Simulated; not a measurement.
# Ta3Cd: one candidate structure, part 3 of 4

Aim: relax Ta3Cd from this start, Ni3Sn (D0_19) type (P6_3/mmc, No. 194), and see where it ends.

DFT PBE, scalar-relativistic, plane waves, PAW. The steps go on from the part before.

### 4 Full relaxation

input.yaml

```yaml
crystal:
  lattice:
    - [5.9602298643, 0.0, 0.0]
    - [-2.9801149322, 5.1617104749, 0.0]
    - [0.0, 0.0, 4.8794765716]
  atoms:
    - { symbol: Ta, position: [0.83932775, 0.6786555001, 0.25] }
    - { symbol: Ta, position: [0.16067225, 0.83932775, 0.75] }
    - { symbol: Ta, position: [0.3213444999, 0.16067225, 0.25] }
    - { symbol: Ta, position: [0.16067225, 0.3213444999, 0.75] }
    - { symbol: Ta, position: [0.83932775, 0.16067225, 0.25] }
    - { symbol: Ta, position: [0.6786555001, 0.83932775, 0.75] }
    - { symbol: Cd, position: [0.3333333333, 0.6666666667, 0.25] }
    - { symbol: Cd, position: [0.6666666667, 0.3333333333, 0.75] }
basis:
  ecutwfc: 420
kpoints:
  mp_grid: { grid: [6, 6, 8] }
hamiltonian:
  xc: pbe
scf:
  occupations: { method: gaussian, width: 0.1 }
output:
  forces: true
  stress: true
  eigenvalues: true
relax:
  adjacent_minimum: "off"
  f_tol: 0.01
  max_steps: 80
  cell: { stress_tol: 0.05 }
```

The run is started by

```bash
dft run input.yaml --threads 1 --pin off --max-ram 2560MiB --backend cpu --events-out ev --progress --plain --runs-dir out
```

The log of the run:

```text
Warning: RAYON_NUM_THREADS=1 ignored (pool sized by the plan → 1); use --threads N
[... 9 set-up lines as earlier in the session ...]
Crystal: 8 atoms, lattice volume = 150.117 Å³
Basis set: ecut = 420 eV, 2909 PW (Γ), exchange–correlation on 80×80×72 points (8 copies of the dense FFT grid, shifted against one another)
Bands: 71, of which v1, the nominal top of the filled ones, is band 59 counted from 1 (58 counted from 0)
[... 2 set-up lines as earlier in the session ...]
k-points: 35 of 288
[... 8 set-up lines as earlier in the session ...]
SCF iter   1: F=—  HF=-76100.081627 eV  |F-HF|=—  |Δ(HF+E_count)|=         —  Δρ=4.17e-3  dr2=3.12e-2  ethr=1.77e-3  ⟨swp⟩=5.1  Hψ=7976  notcnv=0
preconditioner: auto → Kerker (q_TF=auto, 2.621 Å⁻¹)  [metal: Δε(μ)=0.006 eV  Ē_g=6.604 eV  σ=0.100 eV  W_gap=0.04  n_scr=46 (ndim 8)  ℏωp=22.3 eV  f_vac=0.000  D(μ)=11.69/eV (n_scr^D=136)]
SCF iter   2: F=—  HF=-76100.077972 eV  |F-HF|=—  |Δ(HF+E_count)|=   3.66e-3  Δρ=2.46e-3  dr2=1.16e-2  ethr=2.64e-5  ⟨swp⟩=1.9  Hψ=3103  notcnv=0
SCF iter   3: F=—  HF=-76100.075046 eV  |F-HF|=—  |Δ(HF+E_count)|=   2.93e-3  Δρ=4.19e-4  dr2=2.25e-4  ethr=9.81e-6  ⟨swp⟩=2.0  Hψ=3053  notcnv=0
SCF iter   4: F=—  HF=-76100.075006 eV  |F-HF|=—  |Δ(HF+E_count)|=   4.05e-5  Δρ=8.55e-5  dr2=1.05e-5  ethr=1.91e-7  ⟨swp⟩=2.0  Hψ=3162  notcnv=0
SCF iter   5: F=—  HF=-76100.075022 eV  |F-HF|=—  |Δ(HF+E_count)|=   1.62e-5  Δρ=1.79e-5  dr2=4.49e-7  ethr=8.92e-9  ⟨swp⟩=2.0  Hψ=2996  notcnv=0
SCF iter   6: F=-76100.075022 eV  HF=-76100.075022 eV  |F-HF|=3.52e-9  |Δ(HF+E_count)|=   3.34e-8  Δρ=2.84e-6  dr2=1.08e-8  ethr=8.47e-11  ⟨swp⟩=8.9  Hψ=9415  notcnv=0
SCF 1 converged in 6 iterations: F = -76100.075022 eV  dr2 = 1.08e-8
relax step   1: F+E_penalty+E_count = -76100.07502171 eV  Δ(F+E_penalty+E_count) = +0.000e0 eV  max|allowed force component| = 1.321e-2 eV/Å  Δτ_max = 0.0000 Å  P = -0.039 GPa  Ω = 150.117 Å³  (6 SCF iters, dr2 threshold 1.00e-7 eV, accepted)
Crystal: 8 atoms, lattice volume = 149.916 Å³
Basis set: ecut = 420 eV, 2885 PW (Γ), exchange–correlation on 80×80×72 points (8 copies of the dense FFT grid, shifted against one another)
[... 2 set-up lines as earlier in the session ...]
iter 1 solved again at ethr=3.67e-6 eV; its pass at ethr=3.10e-3 eV (dr2=4.33e-3 eV) is discarded
SCF iter   1: F=—  HF=-76100.077909 eV  |F-HF|=—  |Δ(HF+E_count)|=         —  Δρ=1.76e-3  dr2=4.37e-3  ethr=3.67e-6  ⟨swp⟩=2.1  Hψ=11940  notcnv=0
preconditioner: auto → Kerker (q_TF=auto, 2.622 Å⁻¹)  [metal: Δε(μ)=0.005 eV  Ē_g=6.635 eV  σ=0.100 eV  W_gap=0.03  n_scr=46 (ndim 8)  ℏωp=22.3 eV  f_vac=0.000  D(μ)=11.69/eV (n_scr^D=136)]
SCF iter   2: F=—  HF=-76100.077079 eV  |F-HF|=—  |Δ(HF+E_count)|=   8.31e-4  Δρ=9.68e-4  dr2=1.42e-3  ethr=3.67e-6  ⟨swp⟩=1.1  Hψ=2490  notcnv=0
SCF iter   3: F=—  HF=-76100.076696 eV  |F-HF|=—  |Δ(HF+E_count)|=   3.83e-4  Δρ=1.22e-4  dr2=1.84e-5  ethr=1.20e-6  ⟨swp⟩=2.0  Hψ=2982  notcnv=0
SCF iter   4: F=—  HF=-76100.076693 eV  |F-HF|=—  |Δ(HF+E_count)|=   2.24e-6  Δρ=3.55e-5  dr2=1.31e-6  ethr=1.56e-8  ⟨swp⟩=2.2  Hψ=3813  notcnv=0
iter 5 did not close the SCF: its close was put off for the readings that it lacked (scf_convergence_deferred on its scf_iter line)
SCF iter   5: F=-76100.076693 eV  HF=-76100.076693 eV  |F-HF|=1.01e-8  |Δ(HF+E_count)|=   2.63e-7  Δρ=8.14e-6  dr2=7.15e-8  ethr=1.11e-9  ⟨swp⟩=2.1  Hψ=3718  notcnv=0
SCF iter   6: F=-76100.076693 eV  HF=-76100.076693 eV  |F-HF|=2.91e-10  |Δ(HF+E_count)|=   2.17e-9  Δρ=1.53e-6  dr2=2.75e-9  ethr=6.06e-11  ⟨swp⟩=2.5  Hψ=7839  notcnv=0
SCF 2 converged in 6 iterations: F = -76100.076693 eV  dr2 = 2.75e-9
relax step   2: F+E_penalty+E_count = -76100.07669313 eV  Δ(F+E_penalty+E_count) = -1.671e-3 eV  max|allowed force component| = 8.376e-3 eV/Å  Δτ_max = 0.0009 Å  P = +0.176 GPa  Ω = 149.916 Å³  energy of the carried Pulay correction = +7.460e-5 eV  (6 SCF iters, dr2 threshold 8.00e-7 eV, accepted)
Crystal: 8 atoms, lattice volume = 150.223 Å³
iter 1 solved again at ethr=3.55e-7 eV; its pass at ethr=3.10e-3 eV (dr2=4.19e-4 eV) is discarded
SCF iter   1: F=—  HF=-76100.077259 eV  |F-HF|=—  |Δ(HF+E_count)|=         —  Δρ=5.89e-4  dr2=5.37e-4  ethr=3.55e-7  ⟨swp⟩=2.3  Hψ=10676  notcnv=0
preconditioner: auto → Kerker (q_TF=auto, 2.621 Å⁻¹)  [metal: Δε(μ)=0.007 eV  Ē_g=6.634 eV  σ=0.100 eV  W_gap=0.04  n_scr=46 (ndim 8)  ℏωp=22.3 eV  f_vac=0.000  D(μ)=11.87/eV (n_scr^D=136)]
SCF iter   2: F=—  HF=-76100.077152 eV  |F-HF|=—  |Δ(HF+E_count)|=   1.06e-4  Δρ=3.12e-4  dr2=1.60e-4  ethr=3.55e-7  ⟨swp⟩=1.2  Hψ=2492  notcnv=0
SCF iter   3: F=—  HF=-76100.077103 eV  |F-HF|=—  |Δ(HF+E_count)|=   4.95e-5  Δρ=5.82e-5  dr2=6.75e-6  ethr=1.35e-7  ⟨swp⟩=2.0  Hψ=3004  notcnv=0
SCF iter   4: F=—  HF=-76100.077101 eV  |F-HF|=—  |Δ(HF+E_count)|=   1.95e-6  Δρ=2.14e-5  dr2=6.24e-7  ethr=5.72e-9  ⟨swp⟩=2.0  Hψ=4135  notcnv=0
iter 5 did not close the SCF: its close was put off for the readings that it lacked (scf_convergence_deferred on its scf_iter line)
SCF iter   5: F=-76100.077101 eV  HF=-76100.077101 eV  |F-HF|=6.20e-9  |Δ(HF+E_count)|=   1.24e-7  Δρ=3.83e-6  dr2=1.77e-8  ethr=5.29e-10  ⟨swp⟩=2.0  Hψ=3352  notcnv=0
SCF iter   6: F=-76100.077101 eV  HF=-76100.077101 eV  |F-HF|=2.47e-10  |Δ(HF+E_count)|=   1.76e-9  Δρ=6.16e-7  dr2=5.37e-10  ethr=1.50e-11  ⟨swp⟩=1.3  Hψ=6215  notcnv=0
SCF 3 converged in 6 iterations: F = -76100.077101 eV  dr2 = 5.37e-10
relax step   3: F+E_penalty+E_count = -76100.07710091 eV  Δ(F+E_penalty+E_count) = -4.078e-4 eV  max|allowed force component| = 2.460e-3 eV/Å  Δτ_max = 0.0008 Å  P = -0.144 GPa  Ω = 150.223 Å³  energy of the carried Pulay correction = -3.918e-5 eV  (6 SCF iters, dr2 threshold 5.34e-7 eV, accepted)
Crystal: 8 atoms, lattice volume = 150.037 Å³
iter 1 solved again at ethr=7.32e-8 eV; its pass at ethr=3.10e-3 eV (dr2=8.64e-5 eV) is discarded
SCF iter   1: F=—  HF=-76100.077241 eV  |F-HF|=—  |Δ(HF+E_count)|=         —  Δρ=1.73e-4  dr2=1.01e-4  ethr=7.32e-8  ⟨swp⟩=2.0  Hψ=10515  notcnv=0
preconditioner: auto → Kerker (q_TF=auto, 2.621 Å⁻¹)  [metal: Δε(μ)=0.007 eV  Ē_g=6.632 eV  σ=0.100 eV  W_gap=0.04  n_scr=46 (ndim 8)  ℏωp=22.3 eV  f_vac=0.000  D(μ)=11.86/eV (n_scr^D=136)]
SCF iter   2: F=—  HF=-76100.077242 eV  |F-HF|=—  |Δ(HF+E_count)|=   1.10e-6  Δρ=8.67e-5  dr2=3.20e-5  ethr=7.32e-8  ⟨swp⟩=1.4  Hψ=2596  notcnv=0
SCF iter   3: F=—  HF=-76100.077217 eV  |F-HF|=—  |Δ(HF+E_count)|=   2.46e-5  Δρ=2.32e-5  dr2=2.28e-6  ethr=2.71e-8  ⟨swp⟩=2.0  Hψ=3065  notcnv=0
SCF iter   4: F=—  HF=-76100.077217 eV  |F-HF|=—  |Δ(HF+E_count)|=   6.09e-7  Δρ=7.90e-6  dr2=9.33e-8  ethr=1.93e-9  ⟨swp⟩=2.0  Hψ=3424  notcnv=0
iter 5 did not close the SCF: its close was put off for the readings that it lacked (scf_convergence_deferred on its scf_iter line)
SCF iter   5: F=-76100.077216 eV  HF=-76100.077216 eV  |F-HF|=1.05e-9  |Δ(HF+E_count)|=   2.40e-8  Δρ=1.17e-6  dr2=2.37e-9  ethr=7.91e-11  ⟨swp⟩=2.0  Hψ=4138  notcnv=0
SCF iter   6: F=-76100.077216 eV  HF=-76100.077216 eV  |F-HF|=4.37e-11  |Δ(HF+E_count)|=  2.91e-10  Δρ=1.61e-7  dr2=7.40e-11  ethr=2.01e-12  ⟨swp⟩=1.8  Hψ=6438  notcnv=0
SCF 4 converged in 6 iterations: F = -76100.077216 eV  dr2 = 7.40e-11
relax step   4: F+E_penalty+E_count = -76100.07721649 eV  Δ(F+E_penalty+E_count) = -1.156e-4 eV  max|allowed force component| = 4.775e-3 eV/Å  Δτ_max = 0.0000 Å  P = +0.058 GPa  Ω = 150.037 Å³  energy of the carried Pulay correction = +2.979e-5 eV  (6 SCF iters, dr2 threshold 5.98e-8 eV, accepted)
Crystal: 8 atoms, lattice volume = 150.085 Å³
iter 1 solved again at ethr=1.95e-8 eV; its pass at ethr=3.10e-3 eV (dr2=2.31e-5 eV) is discarded
SCF iter   1: F=—  HF=-76100.077223 eV  |F-HF|=—  |Δ(HF+E_count)|=         —  Δρ=8.22e-5  dr2=2.51e-5  ethr=1.95e-8  ⟨swp⟩=2.0  Hψ=10239  notcnv=0
preconditioner: auto → Kerker (q_TF=auto, 2.621 Å⁻¹)  [metal: Δε(μ)=0.008 eV  Ē_g=6.634 eV  σ=0.100 eV  W_gap=0.05  n_scr=46 (ndim 8)  ℏωp=22.3 eV  f_vac=0.000  D(μ)=11.84/eV (n_scr^D=136)]
SCF iter   2: F=—  HF=-76100.077210 eV  |F-HF|=—  |Δ(HF+E_count)|=   1.27e-5  Δρ=4.50e-5  dr2=8.62e-6  ethr=1.95e-8  ⟨swp⟩=1.1  Hψ=2491  notcnv=0
SCF iter   3: F=—  HF=-76100.077216 eV  |F-HF|=—  |Δ(HF+E_count)|=   5.54e-6  Δρ=8.95e-6  dr2=2.87e-7  ethr=7.30e-9  ⟨swp⟩=2.0  Hψ=3028  notcnv=0
SCF iter   4: F=—  HF=-76100.077216 eV  |F-HF|=—  |Δ(HF+E_count)|=   7.07e-8  Δρ=3.67e-6  dr2=2.23e-8  ethr=2.44e-10  ⟨swp⟩=2.0  Hψ=3426  notcnv=0
iter 5 did not close the SCF: its close was put off for the readings that it lacked (scf_convergence_deferred on its scf_iter line)
SCF iter   5: F=-76100.077216 eV  HF=-76100.077216 eV  |F-HF|=1.28e-9  |Δ(HF+E_count)|=   5.06e-9  Δρ=7.54e-7  dr2=1.83e-9  ethr=1.89e-11  ⟨swp⟩=2.0  Hψ=4292  notcnv=0
SCF iter   6: F=-76100.077216 eV  HF=-76100.077216 eV  |F-HF|=2.91e-11  |Δ(HF+E_count)|=  2.91e-10  Δρ=1.27e-7  dr2=5.53e-11  ethr=1.55e-12  ⟨swp⟩=2.1  Hψ=7567  notcnv=0
SCF 5 converged in 6 iterations: F = -76100.077216 eV  dr2 = 5.53e-11
relax step   5: F+E_penalty+E_count = -76100.07721575 eV  Δ(F+E_penalty+E_count) = +7.377e-7 eV  max|allowed force component| = 6.980e-5 eV/Å  Δτ_max = 0.0002 Å  P = +0.000 GPa  Ω = 150.085 Å³  energy of the carried Pulay correction = +1.196e-5 eV  (6 SCF iters, dr2 threshold 1.37e-8 eV, accepted)
[... 1 set-up line as earlier in the session ...]
iter 1 solved again at ethr=4.41e-8 eV; its pass at ethr=3.10e-3 eV (dr2=5.20e-5 eV) is discarded
SCF iter   1: F=—  HF=-76100.077182 eV  |F-HF|=—  |Δ(HF+E_count)|=         —  Δρ=1.12e-5  dr2=2.26e-8  ethr=4.41e-8  ⟨swp⟩=3.9  Hψ=14405  notcnv=0
preconditioner: auto → Kerker (q_TF=auto, 2.621 Å⁻¹)  [metal: Δε(μ)=0.008 eV  Ē_g=6.633 eV  σ=0.100 eV  W_gap=0.05  n_scr=46 (ndim 8)  ℏωp=22.3 eV  f_vac=0.000  D(μ)=11.85/eV (n_scr^D=136)]
SCF iter   2: F=—  HF=-76100.077197 eV  |F-HF|=—  |Δ(HF+E_count)|=   1.53e-5  Δρ=5.95e-6  dr2=6.27e-9  ethr=1.91e-11  ⟨swp⟩=3.0  Hψ=4956  notcnv=0
SCF iter   3: F=—  HF=-76100.077197 eV  |F-HF|=—  |Δ(HF+E_count)|=   1.30e-8  Δρ=3.95e-7  dr2=8.01e-11  ethr=5.32e-12  ⟨swp⟩=2.0  Hψ=4271  notcnv=0
iter 4 did not close the SCF: its close was put off for the readings that it lacked (scf_convergence_deferred on its scf_iter line)
SCF iter   4: F=-76100.077197 eV  HF=-76100.077197 eV  |F-HF|=2.91e-11  |Δ(HF+E_count)|=  2.91e-11  Δρ=1.18e-7  dr2=8.52e-12  ethr=1.00e-12  ⟨swp⟩=1.0  Hψ=2485  notcnv=0
iter 5 did not close the SCF: its close was put off for the readings that it lacked (scf_convergence_deferred on its scf_iter line)
SCF iter   5: F=-76100.077197 eV  HF=-76100.077197 eV  |F-HF|=1.46e-11  |Δ(HF+E_count)|=  5.82e-11  Δρ=3.33e-8  dr2=7.73e-13  ethr=1.00e-12  ⟨swp⟩=1.0  Hψ=2485  notcnv=0
iter 6 did not close the SCF: its close was put off for the readings that it lacked (scf_convergence_deferred on its scf_iter line)
SCF iter   6: F=-76100.077197 eV  HF=-76100.077197 eV  |F-HF|=0.00e0  |Δ(HF+E_count)|=  2.91e-11  Δρ=6.02e-9  dr2=5.25e-14  ethr=1.00e-12  ⟨swp⟩=1.0  Hψ=2485  notcnv=0
iter 7 did not close the SCF: its close was put off for the readings that it lacked (scf_convergence_deferred on its scf_iter line)
SCF iter   7: F=-76100.077197 eV  HF=-76100.077197 eV  |F-HF|=4.37e-11  |Δ(HF+E_count)|=  4.37e-11  Δρ=1.25e-9  dr2=3.00e-15  ethr=1.00e-12  ⟨swp⟩=1.0  Hψ=2485  notcnv=0
SCF iter   8: F=-76100.077197 eV  HF=-76100.077197 eV  |F-HF|=1.46e-11  |Δ(HF+E_count)|=  2.91e-11  Δρ=3.13e-10  dr2=1.09e-16  ethr=1.00e-12  ⟨swp⟩=1.0  Hψ=5110  notcnv=0
SCF 6 converged in 8 iterations: F = -76100.077197 eV  dr2 = 1.09e-16
relax step   6: F+E_penalty+E_count = -76100.07719716 eV  Δ(F+E_penalty+E_count) = +1.859e-5 eV  max|allowed force component| = 6.815e-5 eV/Å  Δτ_max = 0.0000 Å  P = +0.000 GPa  Ω = 150.085 Å³  stress off target by 2.92e-3 GPa  SCF on the basis re-selected at this cell (its energy is not comparable with the rows above)  (8 SCF iters)
basis re-selected at this cell: Δ(F+E_penalty+E_count) = +1.859e-5 eV, ΔP = -0.000 GPa vs the last step (what re-selecting the basis moved, of the pressure what is left beyond the Pulay correction that the steps carried, after the strain that the cell walked since its last selection, with what the two solves' SCF thresholds leave and, on support functions, any second-order correction that the steps lacked; it is no measure of the basis error at this ecutwfc). This SCF's stress stands 2.92e-3 GPa from its target on what of the cell is left free (relax.cell.stress_tol is 5.00e-2 GPa) and its largest allowed force component is 6.82e-5 eV/Å (relax.f_tol is 1.00e-2 eV/Å): within both
SCF converged after 8 iterations
Free energy (F): -76100.077197 eV
Harris-Foulkes:  -76100.077197 eV  (|F-HF|=1.46e-11)
Internal energy: -76100.017961 eV  (E = F + TS)
E sigma→0 (E₀):  -76100.047579 eV
Entropy (-TS):   -0.059236 eV (-7.405 meV/atom)
Fermi energy:    17.925346 eV
--- Per-component energies (eV) ---
  E_band       = -1357.300696
  E_kinetic    = 3199.757683
  E_local      = -9362.674341  (includes V_loc(G=0)·N_el)
  E_nonlocal   = 148.539985
  E_hartree    = 4034.632427
  E_xc         = -1664.892269
  E_vxc        = -1668.749206  (∫ρ·V_xc dr)
  E_paw        = -58537.440780  (= ΣΔE_a)
  E_vpaw       = -1743.440692  (= ΣTr[D̂ρ^β])
  E_aug_tail   = 0.001020  (compensation charges beyond the density's cutoff)
  E_ewald      = -13917.941686
  E_smearing   = -0.059236  (= −TS)
  E_closure    = 0.000000  (closes the sum)
  Σ components = -76100.077197   (vs F -76100.077197, Δ=0.00e0)
--- Forces (eV/Å), atoms counted from 1 ---
  atom   1  Ta    -0.00000000     0.00006815     0.00000000
  atom   2  Ta    -0.00005902     0.00003408     0.00000000
  atom   3  Ta    -0.00005902    -0.00003408     0.00000000
  atom   4  Ta     0.00000000    -0.00006815     0.00000000
  atom   5  Ta     0.00005902    -0.00003408     0.00000000
  atom   6  Ta     0.00005902     0.00003408     0.00000000
  atom   7  Cd     0.00000000    -0.00000000     0.00000000
  atom   8  Cd    -0.00000000     0.00000000     0.00000000
  max |Σ_I F_I| component: 1.04e-17 eV/Å
--- Stress (GPa, compression-positive) ---
        0.001884      -0.000000       0.000000
        0.000000       0.001884       0.000000
        0.000000       0.000000      -0.002920
  P = ⅓ Tr σ = 0.0003 GPa (0.003 kbar)
--- Band table (eV; the first three rows and the last of 35) ---
  k-point 0: bands = ["-84.6798", "-84.6798", "-49.7622", "-49.6963", "-49.6963", "-49.6916", "-49.6615", "-49.6615", "-45.7208", "-45.7206", "-45.7142", "-45.7142", "-45.7140", "-45.7140", "-16.7273", "-16.6683", "-16.5432", "-16.4546", "-16.4546", "-16.3986", "-16.3986", "-16.3769", "-16.3769", "-16.1827", "-15.9935", "-15.9935", "-15.9335", "-15.8978", "-15.8978", "-15.8942", "-15.8942", "-15.8740", "9.0983", "9.1416", "9.1416", "9.1931", "9.1931", "9.2092", "9.2092", "9.2233", "9.3664", "9.4250", "9.4250", "12.7654", "14.2824", "14.5538", "14.6759", "14.7535", "14.7535", "15.6833", "15.6833", "16.2698", "16.2698", "16.7213", "16.7213", "17.1384", "17.4455", "17.7180", "17.9796", "18.0894", "18.0894", "18.4215", "18.4215", "20.7039", "20.7039", "20.9586", "20.9586", "21.0609", "21.0609", "21.1672", "21.6382"]
  k-point 1: bands = ["-84.6798", "-84.6798", "-49.7595", "-49.6950", "-49.6950", "-49.6943", "-49.6629", "-49.6629", "-45.7208", "-45.7206", "-45.7142", "-45.7142", "-45.7140", "-45.7140", "-16.7246", "-16.6697", "-16.5198", "-16.5099", "-16.5099", "-16.4208", "-16.4208", "-16.3031", "-16.3031", "-16.1735", "-15.9900", "-15.9900", "-15.9432", "-15.9013", "-15.8987", "-15.8987", "-15.8916", "-15.8916", "9.1067", "9.1324", "9.1324", "9.1435", "9.1435", "9.2258", "9.2672", "9.2672", "9.4151", "9.4151", "9.5155", "12.6370", "14.3645", "14.4592", "14.6026", "14.8320", "14.8320", "15.6635", "15.6635", "16.2053", "16.2053", "16.7344", "16.7423", "16.7423", "17.5551", "18.0642", "18.1177", "18.2988", "18.2988", "18.3298", "18.3298", "20.6066", "20.6066", "20.6862", "20.6862", "20.9685", "21.2637", "21.2637", "21.4959"]
  k-point 2: bands = ["-84.6798", "-84.6798", "-49.7519", "-49.7020", "-49.6912", "-49.6912", "-49.6666", "-49.6666", "-45.7207", "-45.7206", "-45.7142", "-45.7142", "-45.7140", "-45.7140", "-16.7170", "-16.6745", "-16.5641", "-16.5641", "-16.4735", "-16.4735", "-16.4517", "-16.1969", "-16.1969", "-16.1470", "-15.9860", "-15.9860", "-15.9782", "-15.9708", "-15.9008", "-15.9008", "-15.8888", "-15.8888", "9.0845", "9.0845", "9.1308", "9.1433", "9.1433", "9.2286", "9.3142", "9.3142", "9.3904", "9.3904", "9.9488", "12.4176", "13.8916", "13.9203", "15.0169", "15.0169", "15.3182", "15.5530", "15.5530", "16.2277", "16.2277", "16.4797", "16.8083", "16.8083", "17.2709", "18.1132", "18.1132", "18.5272", "18.6251", "18.6251", "18.7250", "20.2810", "20.2810", "20.5160", "20.5361", "20.5361", "21.2751", "21.2751", "21.4151"]
  k-point 34: bands = ["-84.6798", "-84.6798", "-49.7135", "-49.7135", "-49.6927", "-49.6927", "-49.6789", "-49.6789", "-45.7206", "-45.7206", "-45.7140", "-45.7140", "-45.7140", "-45.7140", "-16.5417", "-16.5417", "-16.5287", "-16.5287", "-16.5155", "-16.5155", "-16.1852", "-16.1852", "-16.1483", "-16.1483", "-16.1136", "-16.1136", "-16.0366", "-16.0366", "-15.9753", "-15.9753", "-15.9633", "-15.9633", "9.2511", "9.2511", "9.2716", "9.2716", "9.3153", "9.3153", "9.3210", "9.3210", "9.3379", "9.3379", "12.9609", "12.9609", "13.3180", "13.3180", "13.9625", "13.9625", "15.3429", "15.3429", "16.0937", "16.0937", "16.5119", "16.5119", "16.6256", "16.6256", "17.0165", "17.0165", "17.5952", "17.5952", "18.5416", "18.5416", "18.8219", "18.8219", "20.1630", "20.1630", "20.2260", "20.2260", "21.0609", "21.0609", "21.3378"]
--- Relaxed structure (5 steps of the walk, 5 accepted, 1 SCFs on fresh bases) ---
  F+E_penalty+E_count = -76100.07719716 eV   max|allowed force component| = 6.815e-5 eV/Å   (the final SCF, on the basis selected at the relaxed cell)
  cell:  # Å, volume = 150.0847 Å³
    - [5.974785225267757, 2.8938087304171265e-11, 0.0]
    - [-2.9873926126589394, 5.174315787223338, 0.0]
    - [0.0, 0.0, 4.854687997773872]
  atoms:
    - { symbol: Ta, position: [0.8393018606719016, 0.6786037213438032, 0.25] }
    - { symbol: Ta, position: [0.16069813932809845, 0.8393018606719016, 0.75] }
    - { symbol: Ta, position: [0.3213962786561967, 0.1606981393280984, 0.25] }
    - { symbol: Ta, position: [0.1606981393280984, 0.3213962786561968, 0.75] }
    - { symbol: Ta, position: [0.8393018606719016, 0.16069813932809837, 0.25] }
    - { symbol: Ta, position: [0.6786037213438032, 0.8393018606719017, 0.75] }
    - { symbol: Cd, position: [0.33333333333333337, 0.6666666666666669, 0.25] }
    - { symbol: Cd, position: [0.6666666666666667, 0.33333333333333337, 0.75] }
```

Run time: 2.7 min. Hardware: 1 thread of Intel Xeon Platinum 8488C (Sapphire Rapids), shared host; peak memory 0.63 GiB.

Step by step:

```csv
step,energy from step 1 (eV/cell),largest force component (eV/Å),pressure (GPa),volume (Å³)
1,0.0000,0.0132,-0.04,150.12
2,-0.0017,0.0084,0.18,149.92
3,-0.0021,0.0025,-0.14,150.22
4,-0.0022,0.0048,0.06,150.04
5,-0.0022,0.0001,0.00,150.08
6,-0.0022,0.0001,0.00,150.08
```

Step 1 is the start. Step 6 repeats the geometry before it on a plane-wave basis chosen anew for that cell, so its energy need not be comparable with the rows above.

|  | before | after | change |
| --- | --- | --- | --- |
| a (Å) | 5.960 | 5.975 | +0.2 % |
| b (Å) | 5.960 | 5.975 | +0.2 % |
| c (Å) | 4.879 | 4.855 | -0.5 % |
| volume (Å³/atom) | 18.76 | 18.76 | 0.0 % |
| shortest distance (Å) | 2.873 | 2.880 | +0.3 % |
| space group (0.01 Å) | P6_3/mmc | P6_3/mmc | same |

Forces and stress were held to the start's 24 operations: a distortion of lower symmetry was not tested.

(Continued in part 4 of 4.)
